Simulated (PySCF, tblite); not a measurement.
**C4H4F2O3: geometry, infrared bands and NMR shifts**

What infrared bands and NMR shifts should C4H4F2O3 (`O=C1OC[C@H](C(F)F)O1`) show?

Computed with tblite 0.8.0 and PySCF 2.14.0, with density-fitted response routines of our own, on a single molecule in the gas phase. Atoms count from 0, in the outputs and in this text.

**1. Starting geometry**

13 atoms, charge 0, multiplicity 1; geometry from: force field or distance geometry start.

Bonds of the start (Å): O0–C1 1.22, C1–O2 1.38, O2–C3 1.42, C3–C4 1.49, C4–C5 1.52, C5–F6 1.35, C5–F7 1.35, C4–O8 1.43, O8–C1 1.36, C3–H9 1.11, C3–H10 1.09, C4–H11 1.09, C5–H12 1.10.

**2. Geometry optimisation with GFN2-xTB**

Job settings and geometry (Å):

```
{"job": {"kind": "relax", "xc": "GFN2-xTB", "basis": "xTB"}, "charge": 0, "multiplicity": 1}
O      2.843700     1.309000    -0.739400
C      1.843700     0.704200    -0.379900
O      1.868100    -0.592900     0.087500
C      0.503200    -0.995000     0.148300
C     -0.212500     0.290800     0.386500
C     -1.654600     0.259400    -0.094600
F     -2.368500    -0.562700     0.705100
F     -1.721100    -0.248900    -1.341300
O      0.589500     1.217000    -0.342800
H      0.356800    -1.706600     0.987000
H      0.245000    -1.503100    -0.785600
H     -0.182700     0.576200     1.439200
H     -2.115000     1.253200    -0.087700
```

Started as:

```bash
OMP_NUM_THREADS=1 python probes_run.py task.json out
```

The driver reads the jobs from task.json and runs them one after another.

**Question.** This job is followed by: GFN2-xTB harmonic vibrations, gas phase; GIAO PBE0/pcSseg-1 NMR shielding, non-relativistic, gas phase. What will the session give for the following? strongest single infrared mode (GFN2-xTB); zero-point energy (GFN2-xTB); ¹³C shifts against TMS (PBE0/pcSseg-1); ¹H shifts against TMS (PBE0/pcSseg-1); ¹⁷O shifts against H2O (PBE0/pcSseg-1); ¹⁹F shifts against CFCl3 (PBE0/pcSseg-1); surface potential, least and greatest.

**Answer**, as computed:

| quantity | value |
| --- | --- |
| strongest single infrared mode (GFN2-xTB) | 1878 cm⁻¹, 749 km/mol |
| zero-point energy (GFN2-xTB) | 52.5 kcal/mol |
| ¹³C shifts against TMS (PBE0/pcSseg-1) | 158.0, 119.5, 77.0, 64.0 ppm |
| ¹H shifts against TMS (PBE0/pcSseg-1) | 6.37, 4.91, 4.62, 4.56 ppm |
| ¹⁷O shifts against H2O (PBE0/pcSseg-1) | 303.2, 157.0, 143.6 ppm |
| ¹⁹F shifts against CFCl3 (PBE0/pcSseg-1) | -150.1, -156.4 ppm |
| surface potential, least and greatest | -1.72 V and 1.81 V |

**Reading.** Over 69 steps the energy fell by 0.289 eV; of the close pairs, C3–C4 changed most, 1.491 to 1.545 Å. All 33 modes are real, so the xTB geometry is a minimum. The strongest single mode, at 1878 cm⁻¹, moves mainly C1 and O0. Unscaled tight-binding wavenumbers are off by several per cent, some by more. Its intensities can rank the bands wrongly. H12 (hydrogen on an sp3 CH bonded to 2 F) lies farthest downfield among hydrogen, at 6.37 ppm; its carbon carries F, which withdraws density. At PBE0/pcSseg-1: Shielding is most anisotropic at O0 (span 445 ppm, paramagnetic term -363 ppm).

Wall-clock with 13 atoms in the input: PBE0/pcSseg-1 NMR shielding in PySCF, 28 s, on one thread of Intel Xeon Platinum 8488C. Time covers all that its run computed. The hosts were shared with other jobs, which can slow a run.
